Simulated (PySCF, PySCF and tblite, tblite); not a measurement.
# C₄H₁₂AsB: a scan of pyramidal angle, part 2 of 4

PySCF and tblite. Atoms count from 0.

### 8 Shieldings, coordinate held at 37.5: PBE0/pcSseg-1 in water

Job settings and geometry (Å):

```
{"job": {"kind": "nmr", "xc": "PBE0", "basis": "pcSseg-1", "solvent": "water", "every": 1, "pop": false}, "charge": 0, "multiplicity": 1}
C      1.689333    -1.267810     0.780595
B      0.956929    -0.214046    -0.144665
C      1.869602     0.685932    -1.073044
As    -0.986606    -0.351178    -0.464054
C     -1.925819    -0.827193     1.212854
C     -1.722857     1.428315    -0.922313
H      2.053855    -2.092786     0.164676
H      1.049673    -1.704857     1.548050
H      2.565830    -0.852725     1.276203
H      2.552211     1.294419    -0.479243
H      1.313340     1.362391    -1.723045
H      2.503533     0.067975    -1.711136
H     -1.706918    -0.143834     2.033879
H     -1.634301    -1.832983     1.507183
H     -3.000369    -0.820956     1.034631
H     -1.302176     1.748742    -1.872833
H     -1.505558     2.186093    -0.169154
H     -2.803495     1.350994    -1.034640
```

Output:

```text
coarse grid: 62896 points
cycle   1  E = -2419.5387936183  dE = -6.227e-01  |g| = 8.338e-01  |ddm| = 3.705e+00
cycle   2  E = -2419.5258865403  dE =  1.291e-02  |g| = 7.432e-01  |ddm| = 9.291e-01
cycle   3  E = -2419.6158993593  dE = -9.001e-02  |g| = 1.040e-01  |ddm| = 5.954e-01
cycle   4  E = -2419.6182065011  dE = -2.307e-03  |g| = 1.965e-02  |ddm| = 1.357e-01
cycle   5  E = -2419.6183067212  dE = -1.002e-04  |g| = 5.718e-03  |ddm| = 3.208e-02
cycle   6  E = -2419.6183125207  dE = -5.799e-06  |g| = 8.236e-04  |ddm| = 4.410e-03
final grid: 133584 points
cycle   7  E = -2419.6183223252  dE = -1.213e-07  |g| = 7.134e-04  |ddm| = 2.518e-03
cycle   8  E = -2419.6183223057  dE =  1.944e-08  |g| = 7.553e-04  |ddm| = 1.356e-03
cycle   9  E = -2419.6183224550  dE = -1.492e-07  |g| = 1.031e-04  |ddm| = 6.860e-04
cycle  10  E = -2419.6183224558  dE = -8.595e-10  |g| = 9.055e-06  |ddm| = 6.034e-05
converged SCF energy = -2419.6183224558

GIAO shielding tensors (ppm)
atom      isotropic    diamagn.    paramagn.     s11        s22        s33       span
  0 C      172.961     253.680     -80.719    150.561    182.094    186.228     35.668
  1 B        4.311     188.011    -183.700    -75.754    -29.639    118.327    194.082
  2 C      173.119     253.580     -80.462    150.140    183.754    185.461     35.321
  3 As    1462.849    2879.351   -1416.502   1354.318   1417.749   1616.480    262.162
  4 C      180.848     249.376     -68.529    164.091    185.762    192.691     28.600
  5 C      181.291     249.407     -68.115    165.073    186.009    192.793     27.719
  6 H       30.876      30.142       0.733     27.280     28.307     37.040      9.760
  7 H       30.118      32.887      -2.768     24.829     31.621     33.906      9.077
  8 H       30.624      30.555       0.069     26.484     29.136     36.253      9.769
  9 H       30.763      30.581       0.182     26.749     28.874     36.668      9.919
 10 H       30.136      32.910      -2.774     24.912     31.632     33.864      8.952
 11 H       30.735      30.045       0.689     26.965     28.447     36.793      9.828
 12 H       29.807      31.059      -1.252     24.284     27.287     37.849     13.565
 13 H       30.253      30.591      -0.338     24.757     27.691     38.311     13.554
 14 H       30.549      29.583       0.967     24.800     27.991     38.857     14.056
 15 H       30.219      30.573      -0.354     24.612     27.735     38.310     13.698
 16 H       29.842      31.076      -1.234     24.258     27.332     37.935     13.677
 17 H       30.539      29.586       0.953     24.815     27.947     38.854     14.039
```

Run time: 27 s. Hardware: 1 thread of Arm Neoverse V2, shared host; peak memory 1.1 GiB.

This run: HOMO -6.05 eV, LUMO -0.88 eV; dipole 1.46 D.

### 9 Shieldings, coordinate held at -37.6: PBE0/pcSseg-1 in water

Job settings and geometry (Å):

```
{"job": {"kind": "nmr", "xc": "PBE0", "basis": "pcSseg-1", "solvent": "water", "every": 1, "pop": false}, "charge": 0, "multiplicity": 1}
C      1.636062    -1.425033     0.647909
B      1.008149    -0.167335    -0.073360
C      1.821996     0.598226    -1.189369
As    -0.621733     0.661659     0.681278
C     -1.860540    -0.757562     1.286420
C     -1.622914     1.601921    -0.743577
H      1.101067    -2.330355     0.352580
H      1.525748    -1.354810     1.732354
H      2.689306    -1.591273     0.427826
H      2.110525     1.581007    -0.807564
H      1.217366     0.789521    -2.077949
H      2.732838     0.095844    -1.510183
H     -2.779179    -0.301844     1.653639
H     -1.395684    -1.302827     2.105171
H     -2.116250    -1.465056     0.497020
H     -1.029901     2.446880    -1.088113
H     -2.557778     1.982867    -0.334160
H     -1.853883     0.966035    -1.599047
```

Output:

```text
coarse grid: 62896 points
cycle   1  E = -2419.5388547032  dE = -6.211e-01  |g| = 8.310e-01  |ddm| = 3.698e+00
cycle   2  E = -2419.5272073987  dE =  1.165e-02  |g| = 7.354e-01  |ddm| = 9.172e-01
cycle   3  E = -2419.6154100823  dE = -8.820e-02  |g| = 1.031e-01  |ddm| = 5.820e-01
cycle   4  E = -2419.6176756619  dE = -2.266e-03  |g| = 1.907e-02  |ddm| = 1.324e-01
cycle   5  E = -2419.6177696489  dE = -9.399e-05  |g| = 5.688e-03  |ddm| = 3.095e-02
cycle   6  E = -2419.6177755133  dE = -5.864e-06  |g| = 8.173e-04  |ddm| = 4.555e-03
final grid: 133584 points
cycle   7  E = -2419.6177586342  dE = -1.419e-07  |g| = 7.703e-04  |ddm| = 2.880e-03
cycle   8  E = -2419.6177585907  dE =  4.345e-08  |g| = 8.790e-04  |ddm| = 1.703e-03
cycle   9  E = -2419.6177588012  dE = -2.105e-07  |g| = 1.004e-04  |ddm| = 8.973e-04
cycle  10  E = -2419.6177588022  dE = -9.709e-10  |g| = 1.069e-05  |ddm| = 6.829e-05
converged SCF energy = -2419.6177588022

GIAO shielding tensors (ppm)
atom      isotropic    diamagn.    paramagn.     s11        s22        s33       span
  0 C      170.941     253.764     -82.823    152.089    174.947    185.786     33.697
  1 B        3.020     188.865    -185.845    -70.611    -38.438    118.109    188.720
  2 C      170.892     253.739     -82.847    152.518    175.220    184.938     32.420
  3 As    1468.873    2879.862   -1410.989   1367.664   1418.119   1620.836    253.172
  4 C      181.292     249.648     -68.356    166.424    185.161    192.292     25.868
  5 C      180.826     249.600     -68.773    165.369    184.926    192.184     26.815
  6 H       30.487      31.416      -0.929     25.794     30.224     35.442      9.648
  7 H       30.192      31.706      -1.514     25.256     30.999     34.322      9.066
  8 H       30.439      30.538      -0.099     26.386     28.897     36.034      9.648
  9 H       30.383      30.868      -0.485     25.758     29.977     35.415      9.657
 10 H       30.225      32.103      -1.878     25.106     31.176     34.393      9.286
 11 H       30.433      30.643      -0.210     26.324     28.973     36.003      9.678
 12 H       30.570      29.718       0.853     24.832     27.936     38.943     14.110
 13 H       30.334      30.849      -0.515     24.800     27.908     38.293     13.492
 14 H       29.986      31.260      -1.274     24.464     27.390     38.105     13.640
 15 H       30.385      30.812      -0.427     25.023     27.778     38.355     13.332
 16 H       30.604      29.715       0.889     24.837     28.028     38.947     14.111
 17 H       29.939      31.241      -1.302     24.522     27.332     37.963     13.441
```

Wall time 27 s (1 thread of Arm Neoverse V2, shared host); peak memory 1.1 GiB.

In short: HOMO -6.02 eV, LUMO -0.78 eV; dipole 1.60 D.

### 10 Shieldings, coordinate held at 48.6: PBE0/pcSseg-1 in water

Job settings and geometry (Å):

```
{"job": {"kind": "nmr", "xc": "PBE0", "basis": "pcSseg-1", "solvent": "water", "every": 1, "pop": false}, "charge": 0, "multiplicity": 1}
C      1.554109    -1.209692     0.817560
B      0.880935    -0.277356    -0.261627
C      1.786330     0.777744    -1.000047
As    -1.053018    -0.573940    -0.779756
C     -1.779031    -0.901212     1.040802
C     -1.631702     1.323569    -0.907900
H      1.266406    -2.255171     0.688194
H      1.203593    -0.927399     1.812946
H      2.641947    -1.160399     0.839510
H      2.498479     1.262434    -0.332836
H      1.238545     1.555088    -1.532397
H      2.388293     0.249296    -1.743110
H     -1.473298    -0.118353     1.732907
H     -1.430474    -1.860422     1.417833
H     -2.868108    -0.926540     1.005517
H     -1.308516     1.758542    -1.851806
H     -1.228276     1.920565    -0.091922
H     -2.719646     1.374612    -0.870166
```

Output:

```text
coarse grid: 62896 points
cycle   1  E = -2419.5379053053  dE = -6.412e-01  |g| = 8.377e-01  |ddm| = 3.742e+00
cycle   2  E = -2419.5209733077  dE =  1.693e-02  |g| = 7.541e-01  |ddm| = 9.848e-01
cycle   3  E = -2419.6174489572  dE = -9.648e-02  |g| = 1.070e-01  |ddm| = 6.173e-01
cycle   4  E = -2419.6200057827  dE = -2.557e-03  |g| = 2.173e-02  |ddm| = 1.334e-01
cycle   5  E = -2419.6201293655  dE = -1.236e-04  |g| = 5.944e-03  |ddm| = 2.659e-02
cycle   6  E = -2419.6201376575  dE = -8.292e-06  |g| = 9.130e-04  |ddm| = 5.998e-03
final grid: 133584 points
cycle   7  E = -2419.6201382062  dE = -8.751e-08  |g| = 9.902e-04  |ddm| = 3.604e-03
cycle   8  E = -2419.6201381130  dE =  9.322e-08  |g| = 1.227e-03  |ddm| = 2.480e-03
cycle   9  E = -2419.6201384846  dE = -3.716e-07  |g| = 7.123e-05  |ddm| = 1.256e-03
cycle  10  E = -2419.6201384857  dE = -1.053e-09  |g| = 1.261e-05  |ddm| = 1.014e-04
cycle  11  E = -2419.6201384857  dE = -5.184e-11  |g| = 6.887e-06  |ddm| = 1.927e-05
converged SCF energy = -2419.6201384857

GIAO shielding tensors (ppm)
atom      isotropic    diamagn.    paramagn.     s11        s22        s33       span
  0 C      169.863     254.074     -84.211    148.539    174.596    186.455     37.916
  1 B       -6.708     187.698    -194.406    -86.998    -48.820    115.695    202.693
  2 C      168.998     253.828     -84.830    146.577    178.018    182.400     35.822
  3 As    1548.842    2878.887   -1330.046   1450.849   1534.026   1661.651    210.803
  4 C      178.890     249.799     -70.909    162.803    183.653    190.213     27.410
  5 C      179.175     249.573     -70.398    160.554    186.326    190.644     30.090
  6 H       30.263      31.382      -1.120     25.410     30.782     34.596      9.185
  7 H       30.561      31.837      -1.276     25.732     31.049     34.903      9.171
  8 H       30.434      30.625      -0.191     26.373     29.138     35.790      9.418
  9 H       30.328      30.894      -0.565     26.651     28.770     35.565      8.914
 10 H       29.937      32.749      -2.813     24.786     31.449     33.574      8.788
 11 H       30.743      29.549       1.194     26.810     28.570     36.850     10.039
 12 H       30.561      32.113      -1.552     25.816     28.162     37.705     11.889
 13 H       30.518      31.019      -0.500     25.164     27.906     38.486     13.322
 14 H       30.655      29.884       0.771     24.964     27.898     39.104     14.141
 15 H       30.469      30.560      -0.092     25.326     27.249     38.832     13.506
 16 H       30.372      32.072      -1.700     25.372     28.288     37.456     12.084
 17 H       30.786      29.891       0.895     25.066     28.160     39.131     14.064
```

Run time: 29 s. Hardware: 1 thread of Arm Neoverse V2, shared host; peak memory 1.1 GiB.

In short: HOMO -6.38 eV, LUMO -0.80 eV; dipole 1.78 D.

### 11 Shieldings, coordinate held at 20.3: PBE0/pcSseg-1 in water

Job settings and geometry (Å):

```
{"job": {"kind": "nmr", "xc": "PBE0", "basis": "pcSseg-1", "solvent": "water", "every": 1, "pop": false}, "charge": 0, "multiplicity": 1}
C      1.755489    -1.335420     0.750479
B      1.062379    -0.166736    -0.076742
C      1.930943     0.636960    -1.139465
As    -0.839541    -0.069955    -0.159348
C     -1.983967    -0.783847     1.278287
C     -1.779862     1.503716    -0.887813
H      2.219309    -2.075662     0.098265
H      1.063451    -1.865758     1.407032
H      2.555843    -0.945119     1.378495
H      2.669206     1.263735    -0.639461
H      1.329909     1.294971    -1.769925
H      2.493025    -0.025178    -1.797628
H     -2.090514    -0.102553     2.124644
H     -1.554961    -1.717766     1.634888
H     -2.973987    -0.988015     0.872857
H     -1.241927     1.862697    -1.762684
H     -1.866132     2.322588    -0.170688
H     -2.781997     1.205170    -1.192868
```

Output:

```text
coarse grid: 62896 points
cycle   1  E = -2419.5298650441  dE = -5.666e-01  |g| = 8.396e-01  |ddm| = 3.665e+00
cycle   2  E = -2419.5120797521  dE =  1.779e-02  |g| = 7.680e-01  |ddm| = 9.374e-01
cycle   3  E = -2419.6069618783  dE = -9.488e-02  |g| = 1.134e-01  |ddm| = 6.329e-01
cycle   4  E = -2419.6096717844  dE = -2.710e-03  |g| = 3.170e-02  |ddm| = 1.537e-01
cycle   5  E = -2419.6099510601  dE = -2.793e-04  |g| = 7.034e-03  |ddm| = 3.964e-02
cycle   6  E = -2419.6099639906  dE = -1.293e-05  |g| = 1.666e-03  |ddm| = 8.296e-03
cycle   7  E = -2419.6099647561  dE = -7.655e-07  |g| = 7.462e-04  |ddm| = 2.398e-03
final grid: 133584 points
cycle   8  E = -2419.6099581232  dE = -9.912e-09  |g| = 8.467e-04  |ddm| = 2.594e-03
cycle   9  E = -2419.6099580205  dE =  1.027e-07  |g| = 1.016e-03  |ddm| = 1.551e-03
cycle  10  E = -2419.6099582815  dE = -2.610e-07  |g| = 1.073e-04  |ddm| = 9.279e-04
cycle  11  E = -2419.6099582839  dE = -2.384e-09  |g| = 3.897e-06  |ddm| = 9.114e-05
cycle  12  E = -2419.6099582839  dE = -1.000e-11  |g| = 2.791e-06  |ddm| = 1.573e-05
converged SCF energy = -2419.6099582839

GIAO shielding tensors (ppm)
atom      isotropic    diamagn.    paramagn.     s11        s22        s33       span
  0 C      177.472     253.293     -75.821    158.586    186.139    187.690     29.104
  1 B       30.608     190.608    -160.001    -29.442      4.414    116.851    146.293
  2 C      177.448     253.400     -75.952    158.657    185.430    188.256     29.598
  3 As    1388.776    2882.247   -1493.472   1280.909   1288.792   1596.626    315.717
  4 C      179.802     249.773     -69.971    170.387    176.266    192.753     22.366
  5 C      179.806     249.732     -69.926    170.638    176.142    192.640     22.002
  6 H       30.909      30.508       0.400     27.264     28.073     37.388     10.124
  7 H       30.416      33.055      -2.639     24.781     31.915     34.551      9.770
  8 H       31.009      30.320       0.689     27.082     28.477     37.467     10.385
  9 H       31.043      30.400       0.643     27.219     28.316     37.594     10.375
 10 H       30.416      33.073      -2.657     24.788     31.986     34.474      9.686
 11 H       30.911      30.507       0.405     27.073     28.363     37.298     10.226
 12 H       29.666      30.007      -0.341     23.838     26.833     38.327     14.489
 13 H       29.850      30.791      -0.941     23.741     28.057     37.753     14.012
 14 H       30.208      29.666       0.542     24.451     27.599     38.573     14.123
 15 H       29.828      30.722      -0.894     23.729     28.015     37.741     14.011
 16 H       29.657      29.996      -0.339     23.795     26.848     38.327     14.532
 17 H       30.200      29.645       0.554     24.440     27.594     38.564     14.124
```

Wall time 30 s (1 thread of Arm Neoverse V2, shared host); peak memory 1.1 GiB.

In short: HOMO -5.81 eV, LUMO -0.44 eV; dipole 1.92 D.

### 12 Shieldings, coordinate held at -20.3: PBE0/pcSseg-1 in water

Job settings and geometry (Å):

```
{"job": {"kind": "nmr", "xc": "PBE0", "basis": "pcSseg-1", "solvent": "water", "every": 1, "pop": false}, "charge": 0, "multiplicity": 1}
C      1.731059    -1.411627     0.664463
B      1.022174    -0.279712    -0.198737
C      1.906893     0.575251    -1.207881
As    -0.683030     0.381411     0.344073
C     -1.971342    -0.737232     1.334040
C     -1.744014     1.580590    -0.806183
H      1.889133    -2.310324     0.066975
H      1.142008    -1.711314     1.533893
H      2.714357    -1.106104     1.020540
H      2.497851     1.313919    -0.663455
H      1.318316     1.120284    -1.947393
H      2.620176    -0.044250    -1.748809
H     -2.664622    -0.089171     1.868658
H     -1.425976    -1.338317     2.058452
H     -2.545414    -1.403964     0.687797
H     -1.068278     2.286449    -1.284716
H     -2.442805     2.136760    -0.182586
H     -2.310067     1.058918    -1.580459
```

Output:

```text
coarse grid: 62896 points
cycle   1  E = -2419.5296164378  dE = -5.686e-01  |g| = 8.382e-01  |ddm| = 3.671e+00
cycle   2  E = -2419.5124500953  dE =  1.717e-02  |g| = 7.644e-01  |ddm| = 9.319e-01
cycle   3  E = -2419.6063256454  dE = -9.388e-02  |g| = 1.128e-01  |ddm| = 6.287e-01
cycle   4  E = -2419.6090067847  dE = -2.681e-03  |g| = 3.091e-02  |ddm| = 1.525e-01
cycle   5  E = -2419.6092715549  dE = -2.648e-04  |g| = 7.003e-03  |ddm| = 3.929e-02
cycle   6  E = -2419.6092842625  dE = -1.271e-05  |g| = 1.637e-03  |ddm| = 8.129e-03
cycle   7  E = -2419.6092850012  dE = -7.387e-07  |g| = 7.407e-04  |ddm| = 2.365e-03
final grid: 133584 points
cycle   8  E = -2419.6093114525  dE = -9.272e-10  |g| = 8.449e-04  |ddm| = 2.114e-03
cycle   9  E = -2419.6093113507  dE =  1.018e-07  |g| = 1.015e-03  |ddm| = 1.562e-03
cycle  10  E = -2419.6093116105  dE = -2.598e-07  |g| = 1.052e-04  |ddm| = 9.242e-04
cycle  11  E = -2419.6093116128  dE = -2.274e-09  |g| = 3.522e-06  |ddm| = 8.890e-05
cycle  12  E = -2419.6093116128  dE = -5.002e-12  |g| = 2.664e-06  |ddm| = 1.442e-05
converged SCF energy = -2419.6093116128

GIAO shielding tensors (ppm)
atom      isotropic    diamagn.    paramagn.     s11        s22        s33       span
  0 C      177.123     253.522     -76.399    159.569    183.415    188.385     28.816
  1 B       29.416     190.565    -161.149    -31.150      2.636    116.762    147.912
  2 C      177.551     253.084     -75.533    160.741    182.900    189.012     28.271
  3 As    1394.625    2882.293   -1487.668   1272.847   1305.829   1605.198    332.351
  4 C      180.000     249.813     -69.812    171.193    176.452    192.356     21.163
  5 C      179.263     249.700     -70.438    168.581    176.613    192.593     24.013
  6 H       31.007      30.491       0.516     27.167     28.261     37.594     10.427
  7 H       30.417      33.021      -2.604     24.845     31.930     34.476      9.631
  8 H       30.879      30.536       0.342     26.940     28.670     37.026     10.086
  9 H       30.834      30.688       0.146     26.980     28.307     37.215     10.234
 10 H       30.435      32.705      -2.270     24.888     31.610     34.806      9.918
 11 H       30.908      30.223       0.685     26.620     29.104     36.999     10.380
 12 H       30.195      29.676       0.520     24.431     27.573     38.582     14.151
 13 H       29.840      30.779      -0.939     23.723     28.049     37.748     14.024
 14 H       29.670      30.007      -0.336     23.758     26.888     38.365     14.607
 15 H       29.915      30.942      -1.027     23.898     28.097     37.748     13.850
 16 H       30.206      29.689       0.516     24.452     27.615     38.549     14.097
 17 H       29.634      29.980      -0.345     23.895     26.769     38.238     14.343
```

Wall time 30 s (1 thread of Arm Neoverse V2, shared host); peak memory 1.1 GiB.

This run: HOMO -5.78 eV, LUMO -0.44 eV; dipole 1.84 D.

### 13 Shieldings, coordinate held at -48.6: PBE0/pcSseg-1 in water

Job settings and geometry (Å):

```
{"job": {"kind": "nmr", "xc": "PBE0", "basis": "pcSseg-1", "solvent": "water", "every": 1, "pop": false}, "charge": 0, "multiplicity": 1}
C      1.532900    -1.391528     0.672076
B      0.982735    -0.046331     0.063787
C      1.710494     0.609951    -1.168820
As    -0.583239     0.887084     0.944932
C     -1.733910    -0.707497     1.231381
C     -1.514746     1.537283    -0.685596
H      0.922812    -2.216960     0.297470
H      1.449401    -1.426507     1.759978
H      2.563638    -1.620494     0.403794
H      2.067874     1.606203    -0.898644
H      1.021872     0.762638    -2.001452
H      2.562954     0.047393    -1.546080
H     -2.731787    -0.389987     1.533538
H     -1.326004    -1.334699     2.021275
H     -1.819883    -1.299985     0.322107
H     -0.972841     2.375045    -1.120545
H     -2.515918     1.882029    -0.427195
H     -1.604149     0.749175    -1.431807
```

Output:

```text
coarse grid: 62896 points
cycle   1  E = -2419.5378839301  dE = -6.407e-01  |g| = 8.372e-01  |ddm| = 3.733e+00
cycle   2  E = -2419.5212132137  dE =  1.667e-02  |g| = 7.526e-01  |ddm| = 9.811e-01
cycle   3  E = -2419.6172968010  dE = -9.608e-02  |g| = 1.070e-01  |ddm| = 6.151e-01
cycle   4  E = -2419.6198505411  dE = -2.554e-03  |g| = 2.195e-02  |ddm| = 1.329e-01
cycle   5  E = -2419.6199766771  dE = -1.261e-04  |g| = 5.925e-03  |ddm| = 2.655e-02
cycle   6  E = -2419.6199849991  dE = -8.322e-06  |g| = 9.096e-04  |ddm| = 6.089e-03
final grid: 133584 points
cycle   7  E = -2419.6199611221  dE = -1.471e-07  |g| = 1.019e-03  |ddm| = 3.824e-03
cycle   8  E = -2419.6199610230  dE =  9.911e-08  |g| = 1.272e-03  |ddm| = 2.572e-03
cycle   9  E = -2419.6199614172  dE = -3.942e-07  |g| = 7.099e-05  |ddm| = 1.285e-03
cycle  10  E = -2419.6199614184  dE = -1.162e-09  |g| = 1.366e-05  |ddm| = 1.057e-04
cycle  11  E = -2419.6199614184  dE = -3.865e-11  |g| = 6.948e-06  |ddm| = 1.838e-05
converged SCF energy = -2419.6199614184

GIAO shielding tensors (ppm)
atom      isotropic    diamagn.    paramagn.     s11        s22        s33       span
  0 C      168.315     253.900     -85.586    148.265    170.995    185.684     37.418
  1 B       -7.048     188.204    -195.251    -85.019    -52.227    116.103    201.123
  2 C      169.113     253.998     -84.885    148.354    175.510    183.476     35.122
  3 As    1547.215    2879.205   -1331.990   1454.343   1527.192   1660.111    205.768
  4 C      179.012     249.821     -70.809    162.645    183.493    190.898     28.253
  5 C      178.099     249.733     -71.634    162.771    181.611    189.916     27.144
  6 H       30.541      31.563      -1.022     26.041     30.543     35.038      8.997
  7 H       30.046      31.551      -1.504     25.173     31.015     33.950      8.777
  8 H       30.294      30.480      -0.186     26.148     28.816     35.918      9.769
  9 H       30.343      30.622      -0.279     25.641     30.066     35.323      9.682
 10 H       30.217      32.209      -1.992     25.153     31.470     34.028      8.875
 11 H       30.344      30.885      -0.541     26.323     28.930     35.780      9.457
 12 H       30.688      29.923       0.765     25.042     27.902     39.120     14.078
 13 H       30.522      30.986      -0.464     25.185     27.831     38.549     13.364
 14 H       30.607      32.152      -1.545     25.754     28.286     37.782     12.028
 15 H       30.536      30.877      -0.340     25.424     27.593     38.592     13.168
 16 H       30.717      29.905       0.812     25.046     28.002     39.104     14.058
 17 H       30.540      32.134      -1.594     25.827     28.204     37.589     11.762
```

It took 29 s on 1 thread of Arm Neoverse V2, shared host; peak memory 1.1 GiB.

Key values: HOMO -6.37 eV, LUMO -0.78 eV; dipole 1.82 D.

(Part 2 of 4 ends here.)
